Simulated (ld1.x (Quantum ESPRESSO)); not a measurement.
# An RRKJ potential for nitrogen, from input to tests

Do these settings give a usable potential? It is generated, then checked for transferability, scattering, ghosts and hardness.

The numbers are computed with ld1.x (Quantum ESPRESSO) 7.5 (PBE, scalar-relativistic, spin-unpolarised reference atom).

## (1) Settings

The settings as typed:

```
element                 : nitrogen (N, Z = 7)
type                    : norm-conserving RRKJ (Kleinman–Bylander form)
frozen core             : [He]
valence charge          : 5
reference configuration : 2s2 2p2 (charge +1)
partial waves           : 2p (bound): rc 1.80 bohr; 3d channel at 0.25 Ry: rc 1.75 bohr; 2s (bound): rc 0.70 bohr
local potential         : the s channel
core correction         : Bessel-smoothed model core inside 0.65 bohr
```

## (2) The generation run

N.in

```
 &input
   title='N', zed=7., rel=1, dft='PBE', iswitch=3,
   config='[He] 2s2 2p2 3d-2',
   nld=3, rlderiv=1.95, eminld=-4.0, emaxld=5.0, deld=0.02
 /
 &inputp
   pseudotype=2, tm=.false., rho0=0.02, lloc=0,
   nlcc=.true., new_core_ps=.true., rcore=0.65,
   file_pseudopw='N.UPF', file_wfcaegen='ae.wfc', file_wfcncgen='nc.wfc', file_beta='beta', file_chi='chi'
 /
3
2P  2  1   2.00   0.00  1.80  1.80  0.0
3D  3  2  -2.00   0.25  1.75  1.75  0.0
2S  1  0   2.00   0.00  0.70  0.70  0.0
 &test
   configts(1)='2s2 2p2'
 /
```

Run with:

```console
$ ld1.x < N.in > N.out
```

The output, N.out (without the banner and most projector matrices):

```text
     Program LD1 v.7.5
     --------------------------- All-electron run ----------------------------

     N
     scalar relativistic calculation

     atomic number is  7.00
     dft =PBE   lsd =0 sic =0 latt =0  beta=0.20 tr2=1.0E-14
     Exchange-correlation= PBE
                           (   1   4   3   4   0   0   0)
     mesh =1085 r(mesh) =  99.89202 a.u. xmin = -7.00 dx = 0.01250
     1 Ry =  13.60569312 eV, c = 137.03599908

     n l     nl                  e(Ry)          e(Ha)          e(eV)
     1 0     1S 1( 2.00)       -29.5229       -14.7614      -401.6791
     2 0     2S 1( 2.00)        -2.3859        -1.1930       -32.4622
     2 1     2P 1( 2.00)        -1.5206        -0.7603       -20.6884

     final scf error:  1.6E-15 reached in  19 iterations

     Etot =    -107.907526 Ry,     -53.953763 Ha,   -1468.156688 eV

     Ekin =     107.738032 Ry,      53.869016 Ha,    1465.850603 eV
     Encl =    -247.794457 Ry,    -123.897228 Ha,   -3371.415339 eV
     Eh   =      44.521546 Ry,      22.260773 Ha,     605.746486 eV
     Exc  =     -12.372647 Ry,      -6.186323 Ha,    -168.338437 eV

     normalization and overlap integrals

     s(1S/1S) =  1.000000  <r> =   0.2296  <r2> =    0.0713  r(max) =   0.1483
     s(2S/2S) =  1.000000  <r> =   1.2447  <r2> =    1.8543  r(max) =   0.9916
     s(2P/2P) =  1.000000  <r> =   1.2761  <r2> =    2.0630  r(max) =   0.9200

     ------------------------ End of All-electron run ------------------------

     --------------------- Generating NC pseudopotential ---------------------

      Generating local pot.: lloc=0, matching radius rcloc =   0.7000

      Computing core charge for nlcc:

       r > 0.66 : true rho core
      Core charge pseudized with two Bessel functions
      Integrated core pseudo-charge :   0.46

      Wfc   2P  rcut= 1.784  Estimated cut-off energy=       56.17 Ry
      This function has    0 nodes for 0 < r <    1.784

      Wfc   3D  rcut= 1.740  Estimated cut-off energy=       73.99 Ry
      This function has    0 nodes for 0 < r <    1.740

     ------------------- End of pseudopotential generation -------------------

     [... the all-electron block is printed once more ...]


     Computing logarithmic derivative in   1.95983
     Computing logarithmic derivative in   1.95983
     Computing the partial wave expansion
       no projector for channel:   0
     R is outside the sphere for l=    1 j= 0.00
     R is outside the sphere for l=    2 j= 0.00

     ---------------------- Testing the pseudopotential ----------------------

     N
     scalar relativistic calculation

     atomic number is  7.00   valence charge is  5.00
     dft =PBE   lsd =0 sic =0 latt =0  beta=0.20 tr2=1.0E-14
     mesh =1085 r(mesh) =  99.89202 xmin = -7.00 dx = 0.01250

     n l     nl             e AE (Ry)        e PS (Ry)    De AE-PS (Ry)
     1 0     2S   1( 2.00)       -2.38592       -2.38592       -0.00001
     2 1     2P   1( 2.00)       -1.52057       -1.52057        0.00000

     eps = 7.8E-15  iter = 14

     Etot =    -107.907526 Ry,     -53.953763 Ha,   -1468.156688 eV
     Etotps =   -18.934997 Ry,      -9.467499 Ha,    -257.623761 eV

     Ekin =      10.187072 Ry,       5.093536 Ha,     138.602173 eV
     Encl =     -32.880744 Ry,     -16.440372 Ha,    -447.365313 eV
     Ehrt =      11.424055 Ry,       5.712028 Ha,     155.432189 eV
     Ecxc =      -4.516274 Ry,      -2.258137 Ha,     -61.447038 eV
     (Ecc =      -0.717199 Ry,      -0.358599 Ha,      -9.757986 eV)
     Epseu=      -3.149106 Ry,      -1.574553 Ha,     -42.845773 eV

     ---------------------- End of pseudopotential test ----------------------
```

Run time: 0.81 s. Hardware: 1 thread of Neoverse-V1, shared host. (Generation and the later configuration tests together.)

All-electron and pseudo partial waves u(r) = r·R(r), from the program's wave files:

```tsv
r (bohr)	2s AE	2s PS	2p AE	2p PS
0.090	-0.3940	0.0868	0.0686	0.0240
0.180	-0.3467	0.1719	0.2067	0.0931
0.270	-0.1338	0.2552	0.3570	0.1990
0.360	0.1187	0.3420	0.4944	0.3294
0.450	0.3541	0.4441	0.6089	0.4697
0.540	0.5505	0.5695	0.6989	0.6055
0.630	0.7026	0.7033	0.7659	0.7240
0.720	0.8113	0.8113	0.8113	0.8164
0.810	0.8811	0.8811	0.8373	0.8779
0.900	0.9182	0.9182	0.8471	0.9081
0.990	0.9289	0.9289	0.8435	0.9105
1.080	0.9191	0.9191	0.8295	0.8909
1.170	0.8941	0.8941	0.8073	0.8562
1.260	0.8580	0.8580	0.7792	0.8132
1.350	0.8144	0.8144	0.7467	0.7672
1.440	0.7662	0.7662	0.7114	0.7216
1.530	0.7155	0.7155	0.6744	0.6783
1.620	0.6640	0.6640	0.6366	0.6375
1.710	0.6129	0.6129	0.5986	0.5987
1.800	0.5632	0.5632	0.5612	0.5612
1.890	0.5155	0.5155	0.5246	0.5246
1.980	0.4702	0.4702	0.4892	0.4892
2.070	0.4276	0.4276	0.4553	0.4553
2.160	0.3880	0.3880	0.4229	0.4229
2.250	0.3512	0.3512	0.3922	0.3922
2.340	0.3172	0.3172	0.3632	0.3632
```

## (3) Configuration tests

N.test.in

```
 &input
   title='N', zed=7., rel=1, dft='PBE', iswitch=2,
   config='[He] 2s2 2p2 3d-2'
 /
 &test
   file_pseudo='N.UPF', nconf=8,
   configts(1)='2s2 2p2',
   configts(2)='2s2 2p3',
   configts(3)='2s2 2p1',
   configts(4)='2s2 2p0',
   configts(5)='2s1 2p3',
   configts(6)='2s2 2p2.5',
   configts(7)='2s2 2p3.3',
   configts(8)='2s1 2p0'
 /
```

Run with:

```console
$ ld1.x < N.test.in > N.test.out
```

N.test.out, the pseudopotential blocks:

```text
     ---------------------- Testing the pseudopotential ----------------------

     N
     scalar relativistic calculation

     atomic number is  7.00   valence charge is  5.00
     dft =PBE   lsd =0 sic =0 latt =0  beta=0.20 tr2=1.0E-14
     mesh =1085 r(mesh) =  99.89202 xmin = -7.00 dx = 0.01250

     n l     nl             e AE (Ry)        e PS (Ry)    De AE-PS (Ry)
     1 0     2S   1( 2.00)       -2.38592       -2.38592       -0.00001
     2 1     2P   1( 2.00)       -1.52057       -1.52057        0.00000

     eps = 1.3E-15  iter =  9

     Etot =    -107.907526 Ry,     -53.953763 Ha,   -1468.156687 eV
     Etotps =   -18.934998 Ry,      -9.467499 Ha,    -257.623767 eV

     Ekin =      10.187071 Ry,       5.093536 Ha,     138.602168 eV
     Encl =     -32.880744 Ry,     -16.440372 Ha,    -447.365314 eV
     Ehrt =      11.424055 Ry,       5.712028 Ha,     155.432190 eV
     Ecxc =      -4.516274 Ry,      -2.258137 Ha,     -61.447038 eV
     (Ecc =      -0.717199 Ry,      -0.358599 Ha,      -9.757986 eV)
     Epseu=      -3.149106 Ry,      -1.574553 Ha,     -42.845773 eV

     ---------------------- End of pseudopotential test ----------------------

     ---------------------- Testing the pseudopotential ----------------------

     N
     [...]
     n l     nl             e AE (Ry)        e PS (Ry)    De AE-PS (Ry)
     1 0     2S   1( 2.00)       -1.36581       -1.36246       -0.00335
     2 1     2P   1( 3.00)       -0.52111       -0.52341        0.00231

     eps = 2.6E-15  iter = 18

     Etot =    -108.906480 Ry,     -54.453240 Ha,   -1481.748142 eV
     Etotps =   -19.936334 Ry,      -9.968167 Ha,    -271.247641 eV
     dEtot_ae =      -0.998954 Ry
     dEtot_ps =      -1.001336 Ry,   Delta E=       0.002383 Ry

     [...]
     ---------------------- End of pseudopotential test ----------------------

     ---------------------- Testing the pseudopotential ----------------------

     N
     [...]
     n l     nl             e AE (Ry)        e PS (Ry)    De AE-PS (Ry)
     1 0     2S   1( 2.00)       -3.61318       -3.60347       -0.00971  !
     2 1     2P   1( 1.00)       -2.75706       -2.72895       -0.02811  !

     eps = 1.0E-16  iter =  9

     Etot =    -105.786813 Ry,     -52.893407 Ha,   -1439.302915 eV
     Etotps =   -16.825096 Ry,      -8.412548 Ha,    -228.917097 eV
     dEtot_ae =       2.120713 Ry
     dEtot_ps =       2.109901 Ry,   Delta E=       0.010812 Ry

     [...]
     ---------------------- End of pseudopotential test ----------------------

     ---------------------- Testing the pseudopotential ----------------------

     N
     [...]
     n l     nl             e AE (Ry)        e PS (Ry)    De AE-PS (Ry)
     1 0     2S   1( 2.00)       -5.00709       -4.95631       -0.05078  !
     2 1     2P   1( 0.00)       -4.19522       -4.08604       -0.10918  !

     eps = 7.7E-15  iter = 15

     Etot =    -102.326325 Ry,     -51.163163 Ha,   -1392.220578 eV
     Etotps =   -13.427421 Ry,      -6.713710 Ha,    -182.689369 eV
     dEtot_ae =       5.581201 Ry
     dEtot_ps =       5.507577 Ry,   Delta E=       0.073624 Ry

     [...]
     ---------------------- End of pseudopotential test ----------------------

     ---------------------- Testing the pseudopotential ----------------------

     N
     [...]
     n l     nl             e AE (Ry)        e PS (Ry)    De AE-PS (Ry)
     1 0     2S   1( 1.00)       -2.39419       -2.40273        0.00854  !
     2 1     2P   1( 3.00)       -1.52782       -1.53759        0.00977  !

     eps = 7.8E-15  iter = 11

     Etot =    -107.041641 Ry,     -53.520820 Ha,   -1456.375713 eV
     Etotps =   -18.069748 Ry,      -9.034874 Ha,    -245.851439 eV
     dEtot_ae =       0.865886 Ry
     dEtot_ps =       0.865250 Ry,   Delta E=       0.000635 Ry

     [...]
     ---------------------- End of pseudopotential test ----------------------

     ---------------------- Testing the pseudopotential ----------------------

     N
     [...]
     n l     nl             e AE (Ry)        e PS (Ry)    De AE-PS (Ry)
     1 0     2S   1( 2.00)       -1.84634       -1.84538       -0.00097
     2 1     2P   1( 2.50)       -0.98810       -0.99104        0.00294

     eps = 4.3E-15  iter =  9

     Etot =    -108.532115 Ry,     -54.266058 Ha,   -1476.654655 eV
     Etotps =   -19.560546 Ry,      -9.780273 Ha,    -266.134784 eV
     dEtot_ae =      -0.624589 Ry
     dEtot_ps =      -0.625548 Ry,   Delta E=       0.000959 Ry

     [...]
     ---------------------- End of pseudopotential test ----------------------

     ---------------------- Testing the pseudopotential ----------------------

     N
     [...]
     n l     nl             e AE (Ry)        e PS (Ry)    De AE-PS (Ry)
     1 0     2S   1( 2.00)       -1.11160       -1.10674       -0.00486
     2 1     2P   1( 3.30)       -0.27726       -0.27845        0.00119

     eps = 1.1E-15  iter = 18

     Etot =    -109.025475 Ry,     -54.512738 Ha,   -1483.367158 eV
     Etotps =   -20.055867 Ry,     -10.027934 Ha,    -272.873973 eV
     dEtot_ae =      -1.117949 Ry
     dEtot_ps =      -1.120869 Ry,   Delta E=       0.002920 Ry

     [...]
     ---------------------- End of pseudopotential test ----------------------

     ---------------------- Testing the pseudopotential ----------------------

     N
     [...]
     n l     nl             e AE (Ry)        e PS (Ry)    De AE-PS (Ry)
     1 0     2S   1( 1.00)       -6.43650       -6.36452       -0.07198  !
     2 1     2P   1( 0.00)       -5.70130       -5.50744       -0.19385  !

     eps = 3.7E-15  iter =  9

     Etot =     -96.606746 Ry,     -48.303373 Ha,   -1314.401743 eV
     Etotps =    -7.768513 Ry,      -3.884256 Ha,    -105.695999 eV
     dEtot_ae =      11.300780 Ry
     dEtot_ps =      11.166485 Ry,   Delta E=       0.134295 Ry

     [...]
     ---------------------- End of pseudopotential test ----------------------
```

Excitation and ionisation energies from 2s2 2p2, with the error of the potential.

```tsv
valence configuration	charge	ΔE all-electron (eV)	error AE − PS (meV)
2s2 2p3	0	-13.591	+32
2s2 2p1	+2	28.854	+147
2s2 2p0	+3	75.936	+1002
2s1 2p3	+1	11.781	+8.6
2s2 2p2.5	+0.5	-8.498	+13
2s2 2p3.3	-0.3	-15.210	+40
2s1 2p0	+4	153.755	+1827
```

## (4) Does it scatter like the atom?

Taken from the files of the generation run. The phase is arctan(r·u′/u) with u = r·R, unwrapped, with energies in Ry. A pole is an energy at which the radial function vanishes at the test radius. The pseudo phase is shifted by a multiple of π to meet the all-electron one at the reference energy. Levels narrower than the energy grid can be missing from the poles. The last column is the largest difference on the grid between −1 and +1 Ry.

```tsv
channel	radius (bohr)	reference (Ry)	poles AE	poles PS	window around the reference with phases within 0.05 rad (Ry)	largest difference near zero (rad)
s	1.96	-2.39	-1.66	-1.66	below 2.3	0.004
p	1.96	-1.52	-0.83	-0.82	below 1.4	0.024
d	1.96	0.25	4.58	4.64	the whole range	0.000
```

Phases (rad) along the scan:

```tsv
E (Ry)	p AE	p PS	s AE	s PS
-4.00	1.248	1.249	1.147	1.147
-3.52	1.205	1.206	1.012	1.012
-3.04	1.136	1.138	0.606	0.605
-2.56	0.999	1.002	-0.761	-0.761
-2.08	0.584	0.589	-1.401	-1.401
-1.60	-0.809	-0.809	-1.586	-1.587
-1.12	-1.440	-1.438	-1.680	-1.681
-0.64	-1.628	-1.624	-1.747	-1.748
-0.16	-1.732	-1.724	-1.806	-1.808
0.32	-1.815	-1.801	-1.870	-1.872
0.80	-1.902	-1.878	-1.947	-1.952
1.28	-2.015	-1.971	-2.055	-2.064
1.76	-2.191	-2.102	-2.225	-2.243
2.24	-2.515	-2.313	-2.526	-2.568
2.72	-3.116	-2.694	-3.058	-3.136
3.20	-3.775	-3.294	-3.673	-3.746
3.68	-4.154	-3.838	-4.069	-4.116
4.16	-4.349	-4.152	-4.283	-4.315
4.64	-4.462	-4.326	-4.409	-4.432
```

## (5) Plane-wave convergence, by spherical Bessel functions

A separate test, outside the generator: the pseudo-atom's Hamiltonian at the reference potential is diagonalised in spherical Bessel functions j_l(qr) that vanish at 20 bohr, with q² up to the cutoff.

All-electron valence levels (Ry): 2p -1.5206, 2s -2.3859. The lowest levels of each channel (Ry) by cutoff; the last column sums, over occupied levels, occupation times the distance from the level at 400 Ry. A positive value at high cutoff is not a bound level.

```tsv
cutoff (Ry)	p #1	d #1	s #1	f #1	Σ f·Δε (mRy)
8	-0.9391	-0.1396	-2.2321	-0.0423	1470.3
18	-1.3572	-0.1403	-2.2707	-0.0423	557.0
35	-1.5183	-0.1404	-2.3496	-0.0423	77.0
55	-1.5205	-0.1404	-2.3659	-0.0423	39.9
90	-1.5206	-0.1404	-2.3711	-0.0423	29.3
140	-1.5206	-0.1404	-2.3831	-0.0423	5.4
230	-1.5206	-0.1404	-2.3846	-0.0423	2.4
300	-1.5206	-0.1404	-2.3856	-0.0423	0.3
400	-1.5206	-0.1404	-2.3858	-0.0423	0.0
```

The sum stays within 10 mRy from 140 Ry and within 1 mRy from 300 Ry. The sum leaves out empty levels, which can need more. Ghost test: no level below the all-electron spectrum of its channel (p, d, s, f tested).

## (6) Summary of results

```
                                                quantity                   value
               cutoffs for 10 and 1 mRy, occupied levels       140 Ry and 300 Ry
                                            bound ghosts              none found
                            largest test error (AE − PS)  +1827 meV, for 2s1 2p0
largest phase difference near zero energy, channels read               0.024 rad
```

In words: By total energies transferability is poor: the largest error is 1827 meV on 153.8 eV, for 2s1 2p0. That test lies far up in energy; among those under 40 eV, nearer to bonding, the largest error is 147 meV. The potential is very hard: the looser tolerance needs 140 Ry. The slowest occupied level is 2s: taken alone it needs 260 Ry to come within 1 mRy, against 40 Ry for 2p. The Bessel-basis test finds no level below the valence levels. Near zero energy the phases of the channels with partial waves agree within 0.024 rad. All of this concerns the isolated atom, not yet a solid.
